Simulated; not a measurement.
# NbTe4: one candidate of a structure search, part 2 of 3

The task: take a trial cell of NbTe4 to zero force and stress.

DFT PBE, scalar-relativistic, plane waves, PAW.

## (3) Rough relaxation on the coarse mesh

Changes to input.yaml since step 2:

```diff
@@ -24 +24,6 @@
   eigenvalues: true
+relax:
+  adjacent_minimum: "off"
+  f_tol: 0.04
+  max_steps: 70
+  cell: { stress_tol: 0.4 }
```

Started as:

```console
dft run input.yaml --threads 1 --pin off --max-ram 2560MiB --backend cpu --events-out ev --progress --plain --runs-dir out
```

The program printed:

```text
Warning: RAYON_NUM_THREADS=1 ignored (pool sized by the plan → 1); use --threads N
Engine: dft, x86_64-unknown-linux-gnu
Pseudopotentials: kind: paw
Pseudopotential: Nb, paw, valence charge 13, recommended cutoff 420 eV (normal), Nb.paw
Pseudopotential: Te, paw, valence charge 16, recommended cutoff 420 eV (normal), Te.paw
Functional definition: PBE
  parameter kappa = 0.804
  parameter beta = 0.06672455060314922
  exchange = pbe_x(kappa = kappa, mu = beta*pi^2/3)
  correlation = pbe_c(beta = beta)
Crystal: 5 atoms, lattice volume = 167.339 Å³
Basis set: ecut = 420 eV, 3273 PW (Γ), exchange–correlation on 80×80×90 points (8 copies of the dense FFT grid, shifted against one another)
Bands: 47, of which v1, the nominal top of the filled ones, is band 39 counted from 1 (38 counted from 0)
Symmetry: 24 space group operations
Space group: P6/mmm (ITA 191), of the structure as read, at distance tolerance 5.5e-5 Å
k-points: 21 of 144
Non-local potential: Nb, projectors of the file, l = 0: 3, l = 1: 2, l = 2: 2, l = 3: 1
Non-local potential: Te, projectors of the file, l = 0: 2, l = 1: 2, l = 2: 2, l = 3: 2
PAW form: soft (Blöchl's): semilocal exchange-correlation on the pseudo side does not see the compensation charge
PAW one-centre angular grid: Nb, 590 points (default); XC on 64 Gauss nodes
PAW one-centre angular grid: Te, 590 points (default); XC on 64 Gauss nodes
Initial density: superposition of atomic densities (neutral atoms: chi_scale 0, normalization atom), corrected by the library's trained network
Initial wavefunctions: pseudopotential atomic-orbital guess
Functional: x = pbe(κ = 0.804, μ = 0.2195149727645171), c = pbe(β = 0.06672455060314922)
SCF iter   1: F=—  HF=-32468.158092 eV  |F-HF|=—  |Δ(HF+E_count)|=         —  Δρ=1.53e-2  dr2=1.21e0  ethr=1.77e-3  ⟨swp⟩=7.3  Hψ=4055  notcnv=0
preconditioner: auto → LDOS  [metal: Δε(μ)=0.026 eV  Ē_g=8.003 eV  σ=0.100 eV  W_gap=0.14  n_scr=28 (ndim 8)  ℏωp=15.5 eV  f_vac=0.188  D(μ)=2.90/eV (n_scr^D=20)  β→1.0]
SCF iter   2: F=—  HF=-32468.137933 eV  |F-HF|=—  |Δ(HF+E_count)|=   2.02e-2  Δρ=1.40e-2  dr2=1.30e0  ethr=1.58e-3  ⟨swp⟩=2.2  Hψ=1319  notcnv=0  defer=50
SCF iter   3: F=—  HF=-32468.047405 eV  |F-HF|=—  |Δ(HF+E_count)|=   9.05e-2  Δρ=1.25e-3  dr2=5.34e-3  ethr=1.58e-3  ⟨swp⟩=2.0  Hψ=1046  notcnv=0  defer=50
SCF iter   4: F=—  HF=-32468.046735 eV  |F-HF|=—  |Δ(HF+E_count)|=   6.70e-4  Δρ=3.11e-4  dr2=1.36e-4  ethr=6.94e-6  ⟨swp⟩=2.0  Hψ=1396  notcnv=0  defer=45
SCF iter   5: F=—  HF=-32468.046768 eV  |F-HF|=—  |Δ(HF+E_count)|=   3.30e-5  Δρ=1.22e-4  dr2=5.88e-5  ethr=1.77e-7  ⟨swp⟩=2.0  Hψ=1466  notcnv=0  defer=45
SCF iter   6: F=—  HF=-32468.046783 eV  |F-HF|=—  |Δ(HF+E_count)|=   1.53e-5  Δρ=2.28e-5  dr2=8.22e-7  ethr=7.64e-8  ⟨swp⟩=1.1  Hψ=956  notcnv=0  defer=40
SCF iter   7: F=—  HF=-32468.046784 eV  |F-HF|=—  |Δ(HF+E_count)|=   5.11e-7  Δρ=5.37e-6  dr2=1.48e-7  ethr=1.30e-10  ⟨swp⟩=12.5  Hψ=4842  notcnv=0
SCF iter   8: F=-32468.046784 eV  HF=-32468.046784 eV  |F-HF|=2.92e-9  |Δ(HF+E_count)|=   1.01e-8  Δρ=1.47e-6  dr2=3.79e-9  ethr=1.30e-10  ⟨swp⟩=4.0  Hψ=3004  notcnv=0
SCF 1 converged in 8 iterations: F = -32468.046784 eV  dr2 = 3.79e-9
relax step   1: F+E_penalty+E_count = -32468.04678401 eV  Δ(F+E_penalty+E_count) = +0.000e0 eV  max|allowed force component| = 4.944e-29 eV/Å  Δτ_max = 0.0000 Å  P = +11.412 GPa  Ω = 167.339 Å³  (8 SCF iters, dr2 threshold 1.00e-7 eV, accepted)
Crystal: 5 atoms, lattice volume = 181.154 Å³
Basis set: ecut = 420 eV, 3489 PW (Γ), exchange–correlation on 80×80×90 points (8 copies of the dense FFT grid, shifted against one another)
Initial density: handed on by an earlier stage of this run
Initial wavefunctions: those handed on with the density
iter 1 solved again at ethr=1.08e-3 eV; its pass at ethr=3.10e-3 eV (dr2=8.28e-1 eV) is discarded
SCF iter   1: F=—  HF=-32469.641374 eV  |F-HF|=—  |Δ(HF+E_count)|=         —  Δρ=1.17e-2  dr2=8.23e-1  ethr=1.08e-3  ⟨swp⟩=1.1  Hψ=5585  notcnv=0
preconditioner: auto → LDOS  [metal: Δε(μ)=0.020 eV  Ē_g=7.443 eV  σ=0.100 eV  W_gap=0.11  n_scr=28 (ndim 8)  ℏωp=14.9 eV  f_vac=0.194  D(μ)=4.67/eV (n_scr^D=28)  β→1.0]
SCF iter   2: F=—  HF=-32469.584196 eV  |F-HF|=—  |Δ(HF+E_count)|=   5.72e-2  Δρ=6.42e-3  dr2=2.71e-1  ethr=1.07e-3  ⟨swp⟩=2.0  Hψ=1158  notcnv=0
SCF iter   3: F=—  HF=-32469.568362 eV  |F-HF|=—  |Δ(HF+E_count)|=   1.58e-2  Δρ=1.35e-3  dr2=8.89e-3  ethr=3.53e-4  ⟨swp⟩=1.0  Hψ=1027  notcnv=0
SCF iter   4: F=—  HF=-32469.567567 eV  |F-HF|=—  |Δ(HF+E_count)|=   7.94e-4  Δρ=4.38e-4  dr2=3.90e-4  ethr=1.15e-5  ⟨swp⟩=1.8  Hψ=1185  notcnv=0  defer=2
SCF iter   5: F=—  HF=-32469.567500 eV  |F-HF|=—  |Δ(HF+E_count)|=   6.76e-5  Δρ=1.49e-4  dr2=8.31e-5  ethr=5.07e-7  ⟨swp⟩=2.0  Hψ=1777  notcnv=0  defer=2
SCF iter   6: F=—  HF=-32469.567502 eV  |F-HF|=—  |Δ(HF+E_count)|=   2.31e-6  Δρ=4.48e-5  dr2=4.54e-6  ethr=1.08e-7  ⟨swp⟩=1.4  Hψ=962  notcnv=0  defer=2
SCF iter   7: F=—  HF=-32469.567503 eV  |F-HF|=—  |Δ(HF+E_count)|=   1.05e-6  Δρ=1.35e-5  dr2=5.35e-7  ethr=6.49e-10  ⟨swp⟩=10.1  Hψ=4291  notcnv=0
SCF iter   8: F=-32469.567503 eV  HF=-32469.567503 eV  |F-HF|=1.83e-8  |Δ(HF+E_count)|=   5.70e-8  Δρ=2.27e-6  dr2=2.13e-8  ethr=6.49e-10  ⟨swp⟩=3.5  Hψ=2732  notcnv=0
SCF 2 converged in 8 iterations: F = -32469.567503 eV  dr2 = 2.13e-8
relax step   2: F+E_penalty+E_count = -32469.56750297 eV  Δ(F+E_penalty+E_count) = -1.521e0 eV  max|allowed force component| = 6.548e-30 eV/Å  Δτ_max = 0.0000 Å  P = +2.864 GPa  Ω = 181.154 Å³  energy of the carried Pulay correction = -2.432e-3 eV  (8 SCF iters, dr2 threshold 5.00e-7 eV, accepted)
Crystal: 5 atoms, lattice volume = 184.289 Å³
Basis set: ecut = 420 eV, 3553 PW (Γ), exchange–correlation on 80×80×90 points (8 copies of the dense FFT grid, shifted against one another)
iter 1 solved again at ethr=3.07e-4 eV; its pass at ethr=3.10e-3 eV (dr2=2.36e-1 eV) is discarded
SCF iter   1: F=—  HF=-32470.367877 eV  |F-HF|=—  |Δ(HF+E_count)|=         —  Δρ=7.35e-3  dr2=2.36e-1  ethr=3.07e-4  ⟨swp⟩=1.0  Hψ=5396  notcnv=0
preconditioner: auto → LDOS  [metal: Δε(μ)=0.041 eV  Ē_g=7.162 eV  σ=0.100 eV  W_gap=0.22  n_scr=40 (ndim 8)  ℏωp=14.7 eV  f_vac=0.181  D(μ)=6.69/eV (n_scr^D=58)  β→1.0]
SCF iter   2: F=—  HF=-32470.341195 eV  |F-HF|=—  |Δ(HF+E_count)|=   2.67e-2  Δρ=2.64e-3  dr2=2.16e-2  ethr=3.07e-4  ⟨swp⟩=1.9  Hψ=1046  notcnv=0
SCF iter   3: F=—  HF=-32470.339554 eV  |F-HF|=—  |Δ(HF+E_count)|=   1.64e-3  Δρ=1.68e-3  dr2=7.54e-3  ethr=2.80e-5  ⟨swp⟩=2.0  Hψ=1812  notcnv=0
SCF iter   4: F=—  HF=-32470.338304 eV  |F-HF|=—  |Δ(HF+E_count)|=   1.25e-3  Δρ=4.62e-4  dr2=4.94e-4  ethr=9.79e-6  ⟨swp⟩=1.2  Hψ=1038  notcnv=0
SCF iter   5: F=—  HF=-32470.338305 eV  |F-HF|=—  |Δ(HF+E_count)|=   5.73e-7  Δρ=1.56e-4  dr2=9.97e-5  ethr=6.42e-7  ⟨swp⟩=2.0  Hψ=1202  notcnv=0
SCF iter   6: F=—  HF=-32470.338296 eV  |F-HF|=—  |Δ(HF+E_count)|=   8.59e-6  Δρ=3.92e-5  dr2=4.13e-6  ethr=1.29e-7  ⟨swp⟩=2.0  Hψ=1086  notcnv=0
SCF iter   7: F=—  HF=-32470.338296 eV  |F-HF|=—  |Δ(HF+E_count)|=   3.13e-7  Δρ=1.40e-5  dr2=5.82e-7  ethr=6.49e-10  ⟨swp⟩=8.5  Hψ=4507  notcnv=0
SCF iter   8: F=-32470.338296 eV  HF=-32470.338296 eV  |F-HF|=2.78e-8  |Δ(HF+E_count)|=   2.74e-8  Δρ=3.29e-6  dr2=3.83e-8  ethr=6.49e-10  ⟨swp⟩=4.0  Hψ=3021  notcnv=0
SCF 3 converged in 8 iterations: F = -32470.338296 eV  dr2 = 3.83e-8
relax step   3: F+E_penalty+E_count = -32470.33829619 eV  Δ(F+E_penalty+E_count) = -7.708e-1 eV  max|allowed force component| = 4.207e-30 eV/Å  Δτ_max = 0.0000 Å  P = -0.377 GPa  Ω = 184.289 Å³  energy of the carried Pulay correction = -3.251e-3 eV  (8 SCF iters, dr2 threshold 5.00e-7 eV, accepted)
Crystal: 5 atoms, lattice volume = 179.175 Å³
Basis set: ecut = 420 eV, 3493 PW (Γ), exchange–correlation on 80×80×90 points (8 copies of the dense FFT grid, shifted against one another)
iter 1 solved again at ethr=7.29e-5 eV; its pass at ethr=3.10e-3 eV (dr2=5.62e-2 eV) is discarded
SCF iter   1: F=—  HF=-32470.686636 eV  |F-HF|=—  |Δ(HF+E_count)|=         —  Δρ=4.81e-3  dr2=5.88e-2  ethr=7.29e-5  ⟨swp⟩=1.2  Hψ=5333  notcnv=0
preconditioner: auto → LDOS  [metal: Δε(μ)=0.026 eV  Ē_g=7.190 eV  σ=0.100 eV  W_gap=0.15  n_scr=46 (ndim 8)  ℏωp=14.9 eV  f_vac=0.169  D(μ)=7.65/eV (n_scr^D=70)  β→1.0]
SCF iter   2: F=—  HF=-32470.678117 eV  |F-HF|=—  |Δ(HF+E_count)|=   8.52e-3  Δρ=4.24e-3  dr2=7.21e-2  ethr=7.29e-5  ⟨swp⟩=2.0  Hψ=1966  notcnv=0
SCF iter   3: F=—  HF=-32470.670974 eV  |F-HF|=—  |Δ(HF+E_count)|=   7.14e-3  Δρ=6.51e-4  dr2=1.94e-3  ethr=7.29e-5  ⟨swp⟩=1.4  Hψ=1055  notcnv=0
SCF iter   4: F=—  HF=-32470.671152 eV  |F-HF|=—  |Δ(HF+E_count)|=   1.78e-4  Δρ=1.98e-4  dr2=1.48e-4  ethr=2.52e-6  ⟨swp⟩=2.0  Hψ=1136  notcnv=0
SCF iter   5: F=—  HF=-32470.671193 eV  |F-HF|=—  |Δ(HF+E_count)|=   4.13e-5  Δρ=3.31e-5  dr2=4.24e-6  ethr=1.93e-7  ⟨swp⟩=2.0  Hψ=1377  notcnv=0
SCF iter   6: F=-32470.671193 eV  HF=-32470.671193 eV  |F-HF|=9.05e-8  |Δ(HF+E_count)|=   7.31e-7  Δρ=1.10e-5  dr2=2.74e-7  ethr=6.49e-10  ⟨swp⟩=8.4  Hψ=4374  notcnv=0
SCF 4 converged in 6 iterations: F = -32470.671193 eV  dr2 = 2.74e-7
relax step   4: F+E_penalty+E_count = -32470.67119261 eV  Δ(F+E_penalty+E_count) = -3.329e-1 eV  max|allowed force component| = 3.576e-30 eV/Å  Δτ_max = 0.0000 Å  P = -0.118 GPa  Ω = 179.175 Å³  energy of the carried Pulay correction = -2.720e-3 eV  (6 SCF iters, dr2 threshold 5.00e-7 eV, accepted)
Crystal: 5 atoms, lattice volume = 173.647 Å³
Basis set: ecut = 420 eV, 3431 PW (Γ), exchange–correlation on 80×80×90 points (8 copies of the dense FFT grid, shifted against one another)
iter 1 solved again at ethr=1.77e-4 eV; its pass at ethr=3.10e-3 eV (dr2=1.36e-1 eV) is discarded
SCF iter   1: F=—  HF=-32470.752208 eV  |F-HF|=—  |Δ(HF+E_count)|=         —  Δρ=6.45e-3  dr2=1.41e-1  ethr=1.77e-4  ⟨swp⟩=1.2  Hψ=5145  notcnv=0
preconditioner: auto → LDOS  [metal: Δε(μ)=0.063 eV  Ē_g=7.251 eV  σ=0.100 eV  W_gap=0.34  n_scr=44 (ndim 8)  ℏωp=15.2 eV  f_vac=0.150  D(μ)=7.02/eV (n_scr^D=70)  β→1.0]
SCF iter   2: F=—  HF=-32470.739603 eV  |F-HF|=—  |Δ(HF+E_count)|=   1.26e-2  Δρ=5.52e-3  dr2=1.05e-1  ethr=1.77e-4  ⟨swp⟩=2.2  Hψ=1930  notcnv=0
SCF iter   3: F=—  HF=-32470.725504 eV  |F-HF|=—  |Δ(HF+E_count)|=   1.41e-2  Δρ=4.96e-4  dr2=3.75e-4  ethr=1.36e-4  ⟨swp⟩=1.9  Hψ=1205  notcnv=0  defer=1
SCF iter   4: F=—  HF=-32470.725872 eV  |F-HF|=—  |Δ(HF+E_count)|=   3.68e-4  Δρ=1.66e-4  dr2=5.57e-5  ethr=4.87e-7  ⟨swp⟩=2.1  Hψ=1521  notcnv=0  defer=1
SCF iter   5: F=—  HF=-32470.725880 eV  |F-HF|=—  |Δ(HF+E_count)|=   7.65e-6  Δρ=6.03e-5  dr2=1.10e-5  ethr=7.24e-8  ⟨swp⟩=2.0  Hψ=1442  notcnv=0  defer=1
SCF iter   6: F=—  HF=-32470.725880 eV  |F-HF|=—  |Δ(HF+E_count)|=   7.95e-7  Δρ=1.94e-5  dr2=1.40e-6  ethr=1.43e-8  ⟨swp⟩=2.0  Hψ=1342  notcnv=0  defer=1
SCF iter   7: F=-32470.725880 eV  HF=-32470.725880 eV  |F-HF|=6.78e-8  |Δ(HF+E_count)|=   4.73e-8  Δρ=4.12e-6  dr2=7.68e-8  ethr=6.49e-10  ⟨swp⟩=8.0  Hψ=3866  notcnv=0
SCF 5 converged in 7 iterations: F = -32470.725880 eV  dr2 = 7.68e-8
relax step   5: F+E_penalty+E_count = -32470.72588040 eV  Δ(F+E_penalty+E_count) = -5.469e-2 eV  max|allowed force component| = 4.720e-30 eV/Å  Δτ_max = 0.0000 Å  P = +1.133 GPa  Ω = 173.647 Å³  energy of the carried Pulay correction = -2.101e-3 eV  (7 SCF iters, dr2 threshold 5.00e-7 eV, accepted)
Crystal: 5 atoms, lattice volume = 177.966 Å³
Basis set: ecut = 420 eV, 3491 PW (Γ), exchange–correlation on 80×80×90 points (8 copies of the dense FFT grid, shifted against one another)
iter 1 solved again at ethr=8.53e-5 eV; its pass at ethr=3.10e-3 eV (dr2=6.57e-2 eV) is discarded
SCF iter   1: F=—  HF=-32470.763006 eV  |F-HF|=—  |Δ(HF+E_count)|=         —  Δρ=3.41e-3  dr2=6.57e-2  ethr=8.53e-5  ⟨swp⟩=1.0  Hψ=4980  notcnv=0
preconditioner: auto → LDOS  [metal: Δε(μ)=0.027 eV  Ē_g=7.186 eV  σ=0.100 eV  W_gap=0.15  n_scr=46 (ndim 8)  ℏωp=15.0 eV  f_vac=0.158  D(μ)=6.90/eV (n_scr^D=70)  β→1.0]
SCF iter   2: F=—  HF=-32470.758965 eV  |F-HF|=—  |Δ(HF+E_count)|=   4.04e-3  Δρ=2.26e-3  dr2=1.96e-2  ethr=8.53e-5  ⟨swp⟩=2.0  Hψ=1143  notcnv=0
SCF iter   3: F=—  HF=-32470.756573 eV  |F-HF|=—  |Δ(HF+E_count)|=   2.39e-3  Δρ=4.51e-4  dr2=9.77e-4  ethr=2.55e-5  ⟨swp⟩=2.0  Hψ=1102  notcnv=0
SCF iter   4: F=—  HF=-32470.756515 eV  |F-HF|=—  |Δ(HF+E_count)|=   5.74e-5  Δρ=1.25e-4  dr2=7.62e-5  ethr=1.27e-6  ⟨swp⟩=1.6  Hψ=1033  notcnv=0
SCF iter   5: F=—  HF=-32470.756553 eV  |F-HF|=—  |Δ(HF+E_count)|=   3.77e-5  Δρ=3.14e-5  dr2=2.03e-6  ethr=9.90e-8  ⟨swp⟩=2.0  Hψ=1461  notcnv=0
SCF iter   6: F=-32470.756553 eV  HF=-32470.756553 eV  |F-HF|=5.97e-8  |Δ(HF+E_count)|=   2.47e-8  Δρ=1.06e-5  dr2=1.44e-7  ethr=6.49e-10  ⟨swp⟩=8.0  Hψ=4160  notcnv=0
SCF 6 converged in 6 iterations: F = -32470.756553 eV  dr2 = 1.44e-7
relax step   6: F+E_penalty+E_count = -32470.75655320 eV  Δ(F+E_penalty+E_count) = -3.067e-2 eV  max|allowed force component| = 4.333e-29 eV/Å  Δτ_max = 0.0000 Å  P = -0.157 GPa  Ω = 177.966 Å³  energy of the carried Pulay correction = -2.716e-3 eV  (6 SCF iters, dr2 threshold 5.00e-7 eV, accepted)
Basis set: ecut = 420 eV, 3491 PW (Γ), exchange–correlation on 90×90×72 points (8 copies of the dense FFT grid, shifted against one another)
Initial wavefunctions: pseudopotential atomic-orbital guess (no wavefunctions were taken with the density)
iter 1 solved again at ethr=1.87e-7 eV; its pass at ethr=3.10e-3 eV (dr2=1.44e-4 eV) is discarded
SCF iter   1: F=—  HF=-32470.756485 eV  |F-HF|=—  |Δ(HF+E_count)|=         —  Δρ=3.83e-4  dr2=1.09e-5  ethr=1.87e-7  ⟨swp⟩=4.0  Hψ=6497  notcnv=0
preconditioner: auto → LDOS  [metal: Δε(μ)=0.042 eV  Ē_g=7.179 eV  σ=0.100 eV  W_gap=0.23  n_scr=46 (ndim 8)  ℏωp=15.0 eV  f_vac=0.157  D(μ)=7.42/eV (n_scr^D=70)  β→1.0]
SCF iter   2: F=—  HF=-32470.762352 eV  |F-HF|=—  |Δ(HF+E_count)|=   5.87e-3  Δρ=2.24e-5  dr2=1.97e-6  ethr=1.41e-8  ⟨swp⟩=2.5  Hψ=1714  notcnv=0
SCF iter   3: F=—  HF=-32470.762403 eV  |F-HF|=—  |Δ(HF+E_count)|=   5.08e-5  Δρ=8.57e-6  dr2=1.32e-7  ethr=2.56e-9  ⟨swp⟩=2.0  Hψ=1773  notcnv=0
SCF iter   4: F=—  HF=-32470.762403 eV  |F-HF|=—  |Δ(HF+E_count)|=   3.85e-7  Δρ=2.13e-6  dr2=1.22e-8  ethr=1.71e-10  ⟨swp⟩=2.0  Hψ=1774  notcnv=0
SCF iter   5: F=-32470.762403 eV  HF=-32470.762403 eV  |F-HF|=3.64e-10  |Δ(HF+E_count)|=  5.09e-11  Δρ=5.65e-7  dr2=1.22e-9  ethr=4.16e-12  ⟨swp⟩=7.5  Hψ=3834  notcnv=0
SCF 7 converged in 5 iterations: F = -32470.762403 eV  dr2 = 1.22e-9
relax step   7: F+E_penalty+E_count = -32470.76240299 eV  Δ(F+E_penalty+E_count) = -5.850e-3 eV  max|allowed force component| = 3.792e-29 eV/Å  Δτ_max = 0.0000 Å  P = -0.094 GPa  Ω = 177.966 Å³  stress off target by 1.21e-1 GPa  SCF on the basis re-selected at this cell (its energy is not comparable with the rows above)  (5 SCF iters)
basis re-selected at this cell: Δ(F+E_penalty+E_count) = -5.850e-3 eV, ΔP = +0.063 GPa vs the last step (what re-selecting the basis moved, of the pressure what is left beyond the Pulay correction that the steps carried, after the strain that the cell walked since its last selection, with what the two solves' SCF thresholds leave and, on support functions, any second-order correction that the steps lacked; it is no measure of the basis error at this ecutwfc). The dense FFT grid was sized anew with the basis: this SCF ran on 45×45×36 points, the steps before it on 40×40×45, so part of this shift can come from that change (see relax.cell in the input reference). This SCF's stress stands 1.21e-1 GPa from its target on what of the cell is left free (relax.cell.stress_tol is 4.00e-1 GPa) and its largest allowed force component is 3.79e-29 eV/Å (relax.f_tol is 4.00e-2 eV/Å): within both
SCF converged after 5 iterations
Free energy (F): -32470.762403 eV
Harris-Foulkes:  -32470.762403 eV  (|F-HF|=3.64e-10)
Internal energy: -32470.725330 eV  (E = F + TS)
E sigma→0 (E₀):  -32470.743867 eV
Entropy (-TS):   -0.037073 eV (-7.415 meV/atom)
Fermi energy:    7.644545 eV
--- Per-component energies (eV) ---
  E_band       = -1330.006480
  E_kinetic    = 1111.649227
  E_local      = -7503.426572  (includes V_loc(G=0)·N_el)
  E_nonlocal   = -1120.257124
  E_hartree    = 4217.117589
  E_xc         = -669.450153
  E_vxc        = -625.069965  (∫ρ·V_xc dr)
  E_paw        = -21722.791499  (= ΣΔE_a)
  E_vpaw       = -1627.140171  (= ΣTr[D̂ρ^β])
  E_aug_tail   = -0.000706  (compensation charges beyond the density's cutoff)
  E_ewald      = -6783.566092
  E_smearing   = -0.037073  (= −TS)
  E_closure    = -0.000000  (closes the sum)
  Σ components = -32470.762403   (vs F -32470.762403, Δ=0.00e0)
--- Forces (eV/Å), atoms counted from 1 ---
  atom   1  Nb     0.00000000    -0.00000000     0.00000000
  atom   2  Te     0.00000000     0.00000000     0.00000000
  atom   3  Te     0.00000000    -0.00000000     0.00000000
  atom   4  Te     0.00000000     0.00000000     0.00000000
  atom   5  Te    -0.00000000    -0.00000000     0.00000000
  max |Σ_I F_I| component: 6.63e-29 eV/Å
--- Stress (GPa, compression-positive) ---
       -0.120838      -0.000000       0.000000
        0.000000      -0.120838       0.000000
        0.000000       0.000000      -0.040350
  P = ⅓ Tr σ = -0.0940 GPa (-0.940 kbar)
--- Band table (eV; the first three rows and the last of 21) ---
  k-point 0: bands = ["-48.2980", "-29.5011", "-29.4896", "-29.4896", "-29.4354", "-29.4354", "-29.4007", "-29.3016", "-29.2763", "-29.2763", "-29.2106", "-29.2106", "-29.2007", "-29.1967", "-29.1672", "-29.1672", "-28.8478", "-28.8478", "-28.8391", "-28.8042", "-28.8042", "-24.3998", "-24.3331", "-24.3331", "-5.3812", "-3.2008", "-2.2938", "-2.2938", "1.6484", "3.0179", "3.0179", "4.1396", "6.6300", "6.8358", "6.8358", "6.8696", "6.8696", "7.3988", "7.3988", "7.6079", "7.6860", "7.6860", "9.2137", "9.8528", "10.9355", "10.9355", "11.4995"]
  k-point 1: bands = ["-48.2977", "-29.5011", "-29.4896", "-29.4896", "-29.4354", "-29.4354", "-29.4007", "-29.3016", "-29.2763", "-29.2763", "-29.2106", "-29.2106", "-29.2007", "-29.1967", "-29.1672", "-29.1672", "-28.8529", "-28.8478", "-28.8478", "-28.8046", "-28.8046", "-24.3809", "-24.3321", "-24.3321", "-5.3378", "-3.0366", "-2.2825", "-2.2825", "1.6624", "3.1187", "3.1187", "3.6875", "5.2317", "5.5263", "5.5263", "7.1763", "7.1763", "7.6897", "7.6897", "7.7339", "8.4448", "8.4448", "9.2269", "10.9035", "10.9035", "11.5908", "12.2764"]
  k-point 2: bands = ["-48.2975", "-29.5011", "-29.4896", "-29.4896", "-29.4354", "-29.4354", "-29.4007", "-29.3016", "-29.2763", "-29.2763", "-29.2106", "-29.2106", "-29.2007", "-29.1967", "-29.1672", "-29.1672", "-28.8665", "-28.8478", "-28.8478", "-28.8051", "-28.8051", "-24.3621", "-24.3311", "-24.3311", "-5.2955", "-2.8437", "-2.2712", "-2.2712", "1.6766", "3.1221", "3.2507", "3.2507", "4.5473", "4.9646", "4.9646", "6.9778", "6.9778", "7.6934", "7.6934", "7.7502", "9.2403", "9.3240", "9.3240", "10.8309", "10.8309", "11.8296", "14.1139"]
  k-point 20: bands = ["-48.2975", "-29.4809", "-29.4745", "-29.4745", "-29.4418", "-29.4391", "-29.4391", "-29.2887", "-29.2887", "-29.2754", "-29.2117", "-29.2060", "-29.2060", "-29.1835", "-29.1835", "-29.1693", "-28.8665", "-28.8478", "-28.8478", "-28.8051", "-28.8051", "-24.3619", "-24.3288", "-24.3288", "-4.1289", "-4.1289", "-2.8139", "-2.5335", "2.7503", "3.6849", "3.6849", "4.0234", "4.0234", "4.0388", "6.3778", "6.3778", "6.9340", "6.9340", "6.9949", "8.4809", "9.2422", "9.2422", "9.5792", "9.5792", "11.6023", "13.4740", "13.4740"]
--- Relaxed structure (6 steps of the walk, 6 accepted, 1 SCFs on fresh bases) ---
  F+E_penalty+E_count = -32470.76240299 eV   max|allowed force component| = 3.792e-29 eV/Å   (the final SCF, on the basis selected at the relaxed cell)
  cell:  # Å, volume = 177.9657 Å³
    - [6.215863434291617, 3.2155302070878125e-9, 2.6003906301062537e-34]
    - [-3.1079317199305394, 5.38309563894356, -1.0308212716598031e-33]
    - [1.7349265717517364e-33, -1.0843291073448353e-33, 5.318666428786183]
  atoms:
    - { symbol: Nb, position: [-3.2376825945739893e-34, -6.680422176424994e-35, 0.5] }
    - { symbol: Te, position: [0.4999999999999999, 1.007161288454533e-34, 0.5] }
    - { symbol: Te, position: [-8.919829725822461e-35, 0.4999999999999999, 0.5] }
    - { symbol: Te, position: [0.49999999999999994, 0.5, 0.5] }
    - { symbol: Te, position: [-3.1266162036139417e-34, -6.22378309581819e-35, -8.164094545675924e-36] }
```

It took 2.6 min on 1 thread of Intel Xeon at 2.50GHz (Skylake/Cascade Lake), shared host; peak memory 0.52 GiB.

The steps of the relaxation:

| step | E - E(step 1) (eV/cell) | largest force component (eV/Å) | pressure (GPa) | volume (Å³) |
| --- | --- | --- | --- | --- |
| 1 | 0.0000 | 0.0000 | 11.41 | 167.34 |
| 2 | -1.5207 | 0.0000 | 2.86 | 181.15 |
| 3 | -2.2915 | 0.0000 | -0.38 | 184.29 |
| 4 | -2.6244 | 0.0000 | -0.12 | 179.18 |
| 5 | -2.6791 | 0.0000 | 1.13 | 173.65 |
| 6 | -2.7098 | 0.0000 | -0.16 | 177.97 |
| 7 | -2.7156 | 0.0000 | -0.09 | 177.97 |

Step 1 is the start. Step 7 repeats the geometry before it on a plane-wave basis chosen anew for that cell, so its energy need not be comparable with the rows above.

|  | before | after | change |
| --- | --- | --- | --- |
| a (Å) | 5.580 | 6.216 | +11.4 % |
| b (Å) | 5.580 | 6.216 | +11.4 % |
| c (Å) | 6.205 | 5.319 | -14.3 % |
| volume (Å³/atom) | 33.47 | 35.59 | +6.4 % |
| shortest distance (Å) | 2.790 | 2.659 | -4.7 % |
| space group (0.01 Å) | P6/mmm | P6/mmm | same |

Forces and stress were held to the start's 24 operations: a distortion of lower symmetry was not tested.

[end of part 2 of 3]
